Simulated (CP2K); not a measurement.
# BCl2F (dichlorofluoroborane): AM1

Aim: the energy difference between two shapes of BCl2F (dichlorofluoroborane) at AM1, from 2 runs. 

The results are computed with CP2K 2026.2.

3 further runs of the same task are left out: 1 that didn't finish, 2 set aside as unsound or not needed.

## 1. The system as given

BCl2F: 4 atoms, total charge 0, spin state singlet. As SMILES, `FB(Cl)Cl`. Geometry: relaxed at GFN2-xTB.

Bond lengths: F1–B2 1.323 Å, B2–Cl3 1.711 Å, B2–Cl4 1.711 Å. Angles: F1–B2–Cl3 118.2°, F1–B2–Cl4 118.1°, Cl3–B2–Cl4 123.7°.

## 2. Energy and forces at AM1

The input, run.inp:

```
&FORCE_EVAL
  METHOD QUICKSTEP
  &DFT
    &QS
      METHOD AM1
      EPS_DEFAULT 1.0E-10
      &SE
        &COULOMB
          CUTOFF [angstrom] 50
          RC_RANGE [angstrom] 0
        &END
        &EXCHANGE
          CUTOFF [angstrom] 50
          RC_RANGE [angstrom] 0
        &END
      &END
    &END
    &POISSON
      PERIODIC NONE
      POISSON_SOLVER ANALYTIC
    &END
    &SCF
      SCF_GUESS ATOMIC
      EPS_SCF 1.0E-07
      MAX_SCF 150
      ADDED_MOS 2
      &DIAGONALIZATION
        ALGORITHM STANDARD
      &END
      &MIXING
        METHOD DIRECT_P_MIXING
        ALPHA 0.4
      &END
    &END
    &PRINT
      &MOMENTS
        PERIODIC F
        REFERENCE COM
        MAX_MOMENT 1
      &END
      &MO ON
        ENERGIES T
        OCCUPATION_NUMBERS T
        NDIGITS 6
        &EACH
          QS_SCF 0
        &END
        ADD_LAST NUMERIC
      &END
      &HIRSHFELD OFF
      &END
    &END
  &END
  &SUBSYS
    &CELL
      ABC 19 18 17.3
      PERIODIC NONE
    &END
    &COORD
      F      0.114530    -1.157550    -0.772510
      B      0.005090    -0.058900    -0.043290
      Cl    -1.540110     0.360660     0.561040
      Cl     1.420490     0.855790     0.254760
    &END
    &TOPOLOGY
      &CENTER_COORDINATES
      &END
    &END
  &END
  &PRINT
    &FORCES ON
    &END
  &END
&END

&GLOBAL
  PROJECT_NAME run
  RUN_TYPE ENERGY_FORCE
  PRINT_LEVEL MEDIUM
&END
```

On the command line:

```console
OMP_NUM_THREADS=1 cp2k.psmp run.inp > run.out
```

What it wrote:

```text
CP2K| version string:                                       CP2K version 2026.2
[...]
 GLOBAL| Method name                                                        CP2K
[...]
 GLOBAL| Run type                                                   ENERGY_FORCE
[...]
                             - Atoms:                                          4
[...]
                             - Spherical basis functions:                     16
[...]
 Number of electrons:                                                         24
[...]
     1 P_Mix/Diag. 0.40E+00    0.0     0.53473463       -44.7524736895 -4.48E+01
[...]
    17 DIIS/Diag.  0.43E-07    0.0     0.00000005       -47.9950176798 -1.85E-13
  *** SCF run converged in    17 steps ***
  Core-core repulsion energy [eV]:                           1221.90214400964851
  Core Hamiltonian energy [eV]:                             -2151.36686173572525
  Two-electron integral energy [eV]:                         -753.09226312233181
  Electronic energy [eV]:                                   -2527.91299329689127
  Total energy [eV]:                                        -1306.01084928724299
  Atomic reference energy [eV]:                              1299.62261690783498
  Heat of formation [kcal/mol]:                              -147.31615001845270
[...]
 SE_DIPOLE| Moment [Debye]          0.00445425      -0.00362185       0.00994085
 SE_DIPOLE| Derivative [a.u.]       0.00000000       0.00000000       0.00000000
 ENERGY| Total FORCE_EVAL ( QS ) energy [hartree]            -47.995017679799972
 FORCES| Atomic forces [hartree/bohr]
 FORCES|   Atom     x               y               z               |f|
 FORCES|      1 -1.48629339E-03  1.28523218E-02  8.08931687E-03   1.52587119E-02
 FORCES|      2  3.69601916E-03 -3.55796620E-02 -2.26613591E-02   4.23451308E-02
 FORCES|      3 -8.94152552E-03  9.97632761E-03  8.04699976E-03   1.56279300E-02
 FORCES|      4  6.73179975E-03  1.27510126E-02  6.52504246E-03   1.58266114E-02
 FORCES| Sum    -4.44089210E-16  7.77156117E-16  2.22044605E-16
 FORCES| Total atomic force                                       9.22220507E-16
[...]
```

It took 0.2 s on 1 thread of Arm Neoverse V2, shared host.

## 3. The distorted shape

The input, run.inp:

```
&GLOBAL
 PROJECT_NAME run
 RUN_TYPE ENERGY_FORCE
 PRINT_LEVEL MEDIUM
&END GLOBAL
&FORCE_EVAL
 METHOD QS
 &DFT
  &QS
   METHOD AM1
   EPS_DEFAULT 1.0E-10
   &SE
    &COULOMB
     CUTOFF [angstrom] 50
     RC_RANGE [angstrom] 0
    &END COULOMB
    &EXCHANGE
     CUTOFF [angstrom] 50
     RC_RANGE [angstrom] 0
    &END EXCHANGE
   &END SE
  &END QS
  &POISSON
   PERIODIC NONE
   POISSON_SOLVER ANALYTIC
  &END POISSON
  &SCF
   SCF_GUESS ATOMIC
   EPS_SCF 1.0E-07
   MAX_SCF 150
   ADDED_MOS 2
   &DIAGONALIZATION
    ALGORITHM STANDARD
   &END DIAGONALIZATION
   &MIXING
    METHOD DIRECT_P_MIXING
    ALPHA 0.4
   &END MIXING
  &END SCF
  &PRINT
   &MOMENTS
    PERIODIC F
    REFERENCE COM
    MAX_MOMENT 1
   &END MOMENTS
   &MO ON
    ENERGIES T
    OCCUPATION_NUMBERS T
    NDIGITS 6
    &EACH
     QS_SCF 0
    &END EACH
    ADD_LAST NUMERIC
   &END MO
   &HIRSHFELD OFF
   &END HIRSHFELD
  &END PRINT
 &END DFT
 &SUBSYS
  &CELL
   ABC 18.9 18 17.2
   PERIODIC NONE
  &END CELL
  &COORD
   F      0.151254    -1.148361    -0.718410
   B      0.028800    -0.044478     0.013879
   Cl    -1.495630     0.354401     0.482573
   Cl     1.441448     0.894197     0.150518
  &END COORD
  &TOPOLOGY
   &CENTER_COORDINATES
   &END CENTER_COORDINATES
  &END TOPOLOGY
 &END SUBSYS
 &PRINT
  &FORCES ON
  &END FORCES
 &END PRINT
&END FORCE_EVAL
```

On the command line:

```console
OMP_NUM_THREADS=1 cp2k.psmp -i run.inp > run.out 2>&1
```

What it wrote:

```text
CP2K| version string:                                       CP2K version 2026.2
[...]
 GLOBAL| Method name                                                        CP2K
[...]
 GLOBAL| Run type                                                   ENERGY_FORCE
[...]
                             - Atoms:                                          4
[...]
                             - Spherical basis functions:                     16
[...]
 Number of electrons:                                                         24
[...]
     1 P_Mix/Diag. 0.40E+00    0.0     0.57154507       -44.7164576254 -4.47E+01
[...]
    16 DIIS/Diag.  0.42E-07    0.0     0.00000004       -47.9871681812 -1.13E-12
  *** SCF run converged in    16 steps ***
  Core-core repulsion energy [eV]:                           1238.80301521681918
  Core Hamiltonian energy [eV]:                             -2150.74498648401959
  Two-electron integral energy [eV]:                         -787.71056459982594
  Electronic energy [eV]:                                   -2544.60026878393273
  Total energy [eV]:                                        -1305.79725356711356
  Atomic reference energy [eV]:                              1299.62261690783498
  Heat of formation [kcal/mol]:                              -142.39051530746178
[...]
 SE_DIPOLE| Moment [Debye]          0.29789968      -0.13832097      -0.33885327
 SE_DIPOLE| Derivative [a.u.]       0.00000000       0.00000000       0.00000000
 ENERGY| Total FORCE_EVAL ( QS ) energy [hartree]            -47.987168181176351
 FORCES| Atomic forces [hartree/bohr]
 FORCES|   Atom     x               y               z               |f|
 FORCES|      1  2.44239680E-03  5.73336639E-03  1.17035819E-02   1.32593598E-02
 FORCES|      2  1.80128514E-02 -4.49102261E-02 -4.70347986E-02   6.74808380E-02
 FORCES|      3 -3.31387004E-02  2.04468519E-02  2.27883364E-02   4.51171309E-02
 FORCES|      4  1.26834522E-02  1.87300077E-02  1.25428803E-02   2.58651696E-02
 FORCES| Sum     5.55111512E-16  3.33066907E-16 -4.99600361E-16
 FORCES| Total atomic force                                       8.17730320E-16
[...]
```

Run time: 0.2 s. Hardware: 1 thread of Arm Neoverse V2, shared host.

## 4. What came out

At AM1:

| quantity | value |
| --- | --- |
| first shape: total energy | -47.99502 Eh |
| first shape: dipole moment | 0.01 D |
| first shape: HOMO energy | -12.46 eV |
| first shape: LUMO energy | -0.57 eV |
| first shape: HOMO–LUMO gap | 11.88 eV |
| first shape: heat of formation at this unrelaxed shape | -147.3 kcal/mol |
| first shape: largest force on an atom | 2.177 eV/Å |
| distorted shape: total energy | -47.98717 Eh |
| distorted shape: dipole moment | 0.47 D |
| distorted shape: HOMO energy | -12.54 eV |
| distorted shape: LUMO energy | -0.47 eV |
| distorted shape: HOMO–LUMO gap | 12.07 eV |
| distorted shape: heat of formation at this unrelaxed shape | -142.4 kcal/mol |
| distorted shape: largest force on an atom | 3.470 eV/Å |
| energy change with the atoms displaced | 0.214 eV |

What this shows: With the atoms displaced the energy rises by 0.21 eV (20.6 kJ/mol). The first shape isn't relaxed at this level, so the change isn't measured from a minimum. The largest force (first shape) is 2.18 eV/Å: the shape isn't a stationary point for this species at this level.
